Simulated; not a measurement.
# SiGeH6: a reaction over two bond lengths

How does the energy of GeH₆Si change over two coordinates at once? A grid of runs gives the map.

The runs use an electronic-structure code; RKS B3LYP-D4/def2-SVP.

## (1) Reference run: SiGeH₆, relaxed

Contents of input.yaml:

```yaml
crystal:
  periodic: [false, false, false]
  atoms:
    - { symbol: Ge, position_ang: [-1.23455, 0.919352, 0.54168] }
    - { symbol: Si, position_ang: [0.79699, -0.826325, 0.175966] }
    - { symbol: H, position_ang: [0.038334, 0.475223, -0.927726] }
    - { symbol: H, position_ang: [-2.207967, 0.643301, -0.688996] }
    - { symbol: H, position_ang: [-0.694653, 2.338209, 0.061619] }
    - { symbol: H, position_ang: [-0.052207, -2.045998, 0.370397] }
    - { symbol: H, position_ang: [1.791662, -1.105922, -0.924568] }
    - { symbol: H, position_ang: [1.56249, -0.397739, 1.391727] }
basis:
  gaussian: { orbitals: def2-SVP }
hamiltonian:
  xc: { name: B3LYP }
  dispersion: d4
output:
  forces: true
relax:
  f_tol: 0.02
  max_steps: 120
  constraints: [{ distance: [1, 2] }, { distance: [0, 1] }, { distance: [0, 2] }]
  escape_saddle: false
```

Command:

```sh
$ dft run input.yaml --threads 1 --pin off --max-ram 2560MiB --backend cpu --events-out ev --progress --plain --runs-dir out
```

The log of the run (excerpt; [...] marks lines left out):

```text
Warning: RAYON_NUM_THREADS=1 ignored (pool sized by the plan → 1); use --threads N
[...]
Functional definition: B3LYP
[...]
848 factors; integrals over basis functions are off by at most 3.0e-4 eV
[...]
mean field -64483.80476739 eV, -2369.7361165090 hartree, gradient 4.3e-5 eV, S^2 0.000000; 0 other end points of the search recorded, 0 dependent functions left out
[...]
reference -64483.80502024 eV, -2369.7361258009 hartree; 26, 26 occupied and 54, 54 virtual orbitals, 848 factors
relax step   1: F+E_penalty+E_count = -64484.03455228 eV  Δ(F+E_penalty+E_count) = +0.000e0 eV  max|allowed force component| = 2.378e-1 eV/Å  Δτ_max = 0.0000 Å  (23 SCF iters, accepted)
[...]
relax step   4: F+E_penalty+E_count = -64484.04679468 eV  Δ(F+E_penalty+E_count) = -3.809e-4 eV  max|allowed force component| = 3.022e-2 eV/Å  Δτ_max = 0.0168 Å  (23 SCF iters, accepted)
[...]
relax step   5: F+E_penalty+E_count = -64484.04744899 eV  Δ(F+E_penalty+E_count) = -6.543e-4 eV  max|allowed force component| = 3.086e-3 eV/Å  Δτ_max = 0.0283 Å  (22 SCF iters, accepted)
  distance Si 1 - H 2 held at 1.867544 Å   reaction = +1.3464e0 eV/Å
  distance Ge 0 - Si 1 held at 2.703385 Å   reaction = +9.3891e-2 eV/Å
  distance Ge 0 - H 2 held at 1.994151 Å   reaction = +5.9776e-1 eV/Å
848 factors; integrals over basis functions are off by at most 2.9e-4 eV
mean field -64483.81768763 eV, -2369.7365913188 hartree, gradient 3.2e-5 eV, S^2 0.000000; 1 other end points of the search recorded, 0 dependent functions left out
[...]
reference -64483.81793959 eV, -2369.7366005782 hartree; 26, 26 occupied and 54, 54 virtual orbitals, 848 factors
Total energy: -64484.04770095 eV, -2369.7450441526 hartree
Atom 0 at    -1.245950     0.887582     0.517241 Å, force     0.460225    -0.185982    -0.447424 eV/Å
Atom 1 at     0.806333    -0.836297     0.164156 Å, force    -0.614285     1.001585    -0.781286 eV/Å
Atom 2 at     0.052878     0.470215    -0.937231 Å, force     0.152922    -0.817917     1.230372 eV/Å
Atom 3 at    -2.211189     0.687395    -0.719892 Å, force     0.001344     0.000554    -0.003086 eV/Å
Atom 4 at    -0.707155     2.325642     0.137638 Å, force     0.001644    -0.000903     0.002445 eV/Å
Atom 5 at    -0.035785    -2.033275     0.406421 Å, force     0.001361     0.000580     0.001390 eV/Å
Atom 6 at     1.787845    -1.155141    -0.916714 Å, force    -0.001909     0.000173    -0.000683 eV/Å
Atom 7 at     1.553122    -0.346020     1.348480 Å, force    -0.001302     0.001911    -0.001728 eV/Å
Dipole moment:     0.183190    -0.195551     0.049257 e Å
```

Run time: 8.6 s. Hardware: 1 thread of Intel Xeon 6975P-C (Granite Rapids), shared host; peak memory 0.19 GiB.

Step by step:

```csv
step,energy from step 1 (eV),largest force component (eV/Å)
1,0.0000,0.2378
2,-0.0107,0.0654
3,-0.0119,0.0173
4,-0.0122,0.0302
5,-0.0129,0.0031
```

Close pairs (by a distance rule), those that changed most:

```csv
bond,before (Å),after (Å),change (Å)
Si2–H8,1.499,1.483,-0.016
Si2–H6,1.499,1.483,-0.015
Si2–H7,1.510,1.494,-0.015
Ge1–H4,1.593,1.582,-0.011
Ge1–H5,1.592,1.582,-0.010
Ge1–Si2,2.703,2.703,+0.000
```

## (2) Plan of the scan

The axes are (1) distance Si2–H3 (bond that forms): 13 values from 1.278 to 2.478 Å; (2) distance Ge1–H3 (bond that breaks): 13 values from 1.359 to 3.159 Å.

Relaxed at each point: all other coordinates. Energies count from a guessed transition structure relaxed with its forming and breaking bonds held. Points are written as (first, second).

Of the runs on the grid, 3 are shown in the steps below; the others differ only in the two coordinates.

## (3) Point (2.233 Å, 1.551 Å)

Contents of input.yaml:

```yaml
crystal:
  periodic: [false, false, false]
  atoms:
    - { symbol: Ge, position_ang: [-0.844761, 0.884239, -0.130741] }
    - { symbol: Si, position_ang: [0.750333, -0.71206, 0.390755] }
    - { symbol: H, position_ang: [-0.392234, 0.061246, -1.365044] }
    - { symbol: H, position_ang: [-2.327433, 0.669694, 0.194212] }
    - { symbol: H, position_ang: [-0.478992, 2.367311, -0.259847] }
    - { symbol: H, position_ang: [0.104504, -1.971607, -0.077653] }
    - { symbol: H, position_ang: [1.877152, -0.342142, -0.512801] }
    - { symbol: H, position_ang: [1.31153, -0.95658, 1.761221] }
basis:
  gaussian: { orbitals: def2-SVP }
hamiltonian:
  xc: { name: B3LYP }
  dispersion: d4
output:
  forces: true
relax:
  f_tol: 0.02
  max_steps: 50
  escape_saddle: false
  constraints: [{ distance: [1, 2] }, { distance: [0, 2] }]
scf:
  lower_state_search: "off"
```

Command:

```sh
$ dft run input.yaml --threads 1 --pin off --max-ram 2560MiB --backend cpu --events-out ev --progress --plain --runs-dir out
```

The log of the run (excerpt; [...] marks lines left out):

```text
Warning: RAYON_NUM_THREADS=1 ignored (pool sized by the plan → 1); use --threads N
[...]
[... 1 set-up line as earlier in the session ...]
[...]
846 factors; integrals over basis functions are off by at most 3.5e-4 eV
[...]
mean field -64484.88960133 eV, -2369.7759834207 hartree, gradient 2.2e-6 eV, S^2 0.000000; 0 other end points of the search recorded, 0 dependent functions left out
[...]
reference -64484.88985234 eV, -2369.7759926452 hartree; 26, 26 occupied and 54, 54 virtual orbitals, 846 factors
relax step   1: F+E_penalty+E_count = -64485.10645797 eV  Δ(F+E_penalty+E_count) = +0.000e0 eV  max|allowed force component| = 1.087e-1 eV/Å  Δτ_max = 0.0000 Å  (13 SCF iters, accepted)
[...]
relax step   2: F+E_penalty+E_count = -64485.10850107 eV  Δ(F+E_penalty+E_count) = -2.043e-3 eV  max|allowed force component| = 1.892e-2 eV/Å  Δτ_max = 0.0165 Å  (14 SCF iters, accepted)
  distance Si 1 - H 2 held at 2.233001 Å   reaction = -1.4723e0 eV/Å
  distance Ge 0 - H 2 held at 1.551000 Å   reaction = +9.2544e-2 eV/Å
Total energy: -64485.10875202 eV, -2369.7840370600 hartree
Atom 0 at    -0.848907     0.891049    -0.122645 Å, force     0.027375    -0.050438    -0.075974 eV/Å
Atom 1 at     0.742405    -0.703112     0.392667 Å, force     0.769524    -0.528242     1.152047 eV/Å
Atom 2 at    -0.401086     0.072411    -1.361552 Å, force    -0.772907     0.552393    -1.078082 eV/Å
Atom 3 at    -2.329966     0.653524     0.192187 Å, force     0.014391     0.013068    -0.000366 eV/Å
Atom 4 at    -0.464135     2.367643    -0.266504 Å, force    -0.013307    -0.012483     0.007021 eV/Å
Atom 5 at     0.117514    -1.972390    -0.080379 Å, force    -0.018917    -0.002036    -0.000637 eV/Å
Atom 6 at     1.876247    -0.355534    -0.512284 Å, force     0.003096     0.017282    -0.005854 eV/Å
Atom 7 at     1.308029    -0.953491     1.758612 Å, force    -0.009255     0.010455     0.001844 eV/Å
Dipole moment:    -0.109270     0.128815     0.037405 e Å
Checks for a lower state left out: stability, starts, cluster_reference, orbital_swaps, neighbouring_geometries, increment
```

It took 2.7 s on 1 thread of Intel Xeon 6975P-C (Granite Rapids), shared host; peak memory 0.17 GiB.

Relaxation path:

```csv
step,energy from step 1 (eV),largest force component (eV/Å)
1,0.0000,0.1087
2,-0.0020,0.0189
```

Distances of close pairs at the start and the end, largest changes first:

```csv
bond,before (Å),after (Å),change (Å)
Ge1–Si2,2.316,2.311,-0.005
Si2–H8,1.501,1.499,-0.001
Si2–H7,1.491,1.492,+0.001
Si2–H6,1.491,1.492,+0.001
Ge1–H5,1.533,1.533,-0.000
Ge1–H4,1.533,1.533,-0.000
Ge1–H3,1.551,1.551,+0.000
```

Energy on the map's scale: −24.5 kcal/mol.

## (4) Grid point (2.478 Å, 1.551 Å)

Contents of input.yaml:

```yaml
crystal:
  periodic: [false, false, false]
  atoms:
    - { symbol: Ge, position_ang: [-0.835541, 0.858769, -0.188779] }
    - { symbol: Si, position_ang: [0.764698, -0.72255, 0.409884] }
    - { symbol: H, position_ang: [-0.511079, 0.147284, -1.528225] }
    - { symbol: H, position_ang: [-2.295505, 0.663257, 0.242305] }
    - { symbol: H, position_ang: [-0.462324, 2.347358, -0.208003] }
    - { symbol: H, position_ang: [0.150308, -2.002517, -0.049055] }
    - { symbol: H, position_ang: [1.912071, -0.383463, -0.481727] }
    - { symbol: H, position_ang: [1.277471, -0.908038, 1.803703] }
basis:
  gaussian: { orbitals: def2-SVP }
hamiltonian:
  xc: { name: B3LYP }
  dispersion: d4
output:
  forces: true
relax:
  f_tol: 0.02
  max_steps: 50
  escape_saddle: false
  constraints: [{ distance: [1, 2] }, { distance: [0, 2] }]
scf:
  lower_state_search: "off"
```

Command:

```sh
$ dft run input.yaml --threads 1 --pin off --max-ram 2560MiB --backend cpu --events-out ev --progress --plain --runs-dir out
```

The log of the run (excerpt; [...] marks lines left out):

```text
Warning: RAYON_NUM_THREADS=1 ignored (pool sized by the plan → 1); use --threads N
[...]
[... 1 set-up line as earlier in the session ...]
[...]
847 factors; integrals over basis functions are off by at most 2.6e-4 eV
[...]
mean field -64485.20396484 eV, -2369.7875360668 hartree, gradient 2.0e-6 eV, S^2 0.000000; 0 other end points of the search recorded, 0 dependent functions left out
[...]
reference -64485.20421781 eV, -2369.7875453631 hartree; 26, 26 occupied and 54, 54 virtual orbitals, 847 factors
relax step   1: F+E_penalty+E_count = -64485.41978250 eV  Δ(F+E_penalty+E_count) = +0.000e0 eV  max|allowed force component| = 7.337e-2 eV/Å  Δτ_max = 0.0000 Å  (13 SCF iters, accepted)
[...]
relax step   2: F+E_penalty+E_count = -64485.42291213 eV  Δ(F+E_penalty+E_count) = -3.130e-3 eV  max|allowed force component| = 2.351e-2 eV/Å  Δτ_max = 0.0283 Å  (13 SCF iters, accepted)
[...]
  distance Ge 0 - H 2 held at 1.551000 Å   reaction = +2.4675e-1 eV/Å
Total energy: -64485.42365838 eV, -2369.7956096556 hartree
Atom 0 at    -0.837749     0.864733    -0.175562 Å, force     0.046792    -0.108655    -0.216372 eV/Å
Atom 1 at     0.760948    -0.720544     0.402252 Å, force     0.576011    -0.397301     0.858732 eV/Å
Atom 2 at    -0.524485     0.163448    -1.523029 Å, force    -0.624962     0.507249    -0.646594 eV/Å
Atom 3 at    -2.299109     0.649010     0.240166 Å, force     0.004498     0.002439     0.000170 eV/Å
Atom 4 at    -0.449085     2.348773    -0.214409 Å, force    -0.002631    -0.003984     0.001884 eV/Å
Atom 5 at     0.164428    -2.012706    -0.048872 Å, force     0.001018    -0.000036     0.001834 eV/Å
Atom 6 at     1.921197    -0.398272    -0.480357 Å, force     0.000439    -0.000561     0.001926 eV/Å
Atom 7 at     1.263955    -0.894342     1.799915 Å, force    -0.001164     0.000850    -0.001581 eV/Å
Dipole moment:    -0.075568     0.096617     0.053859 e Å
Checks for a lower state left out: stability, starts, cluster_reference, orbital_swaps, neighbouring_geometries, increment
```

Run time: 3.9 s. Hardware: 1 thread of Intel Xeon 6975P-C (Granite Rapids), shared host; peak memory 0.18 GiB.

Energy on the map's scale: −31.7 kcal/mol.

[end of part 1 of 2]
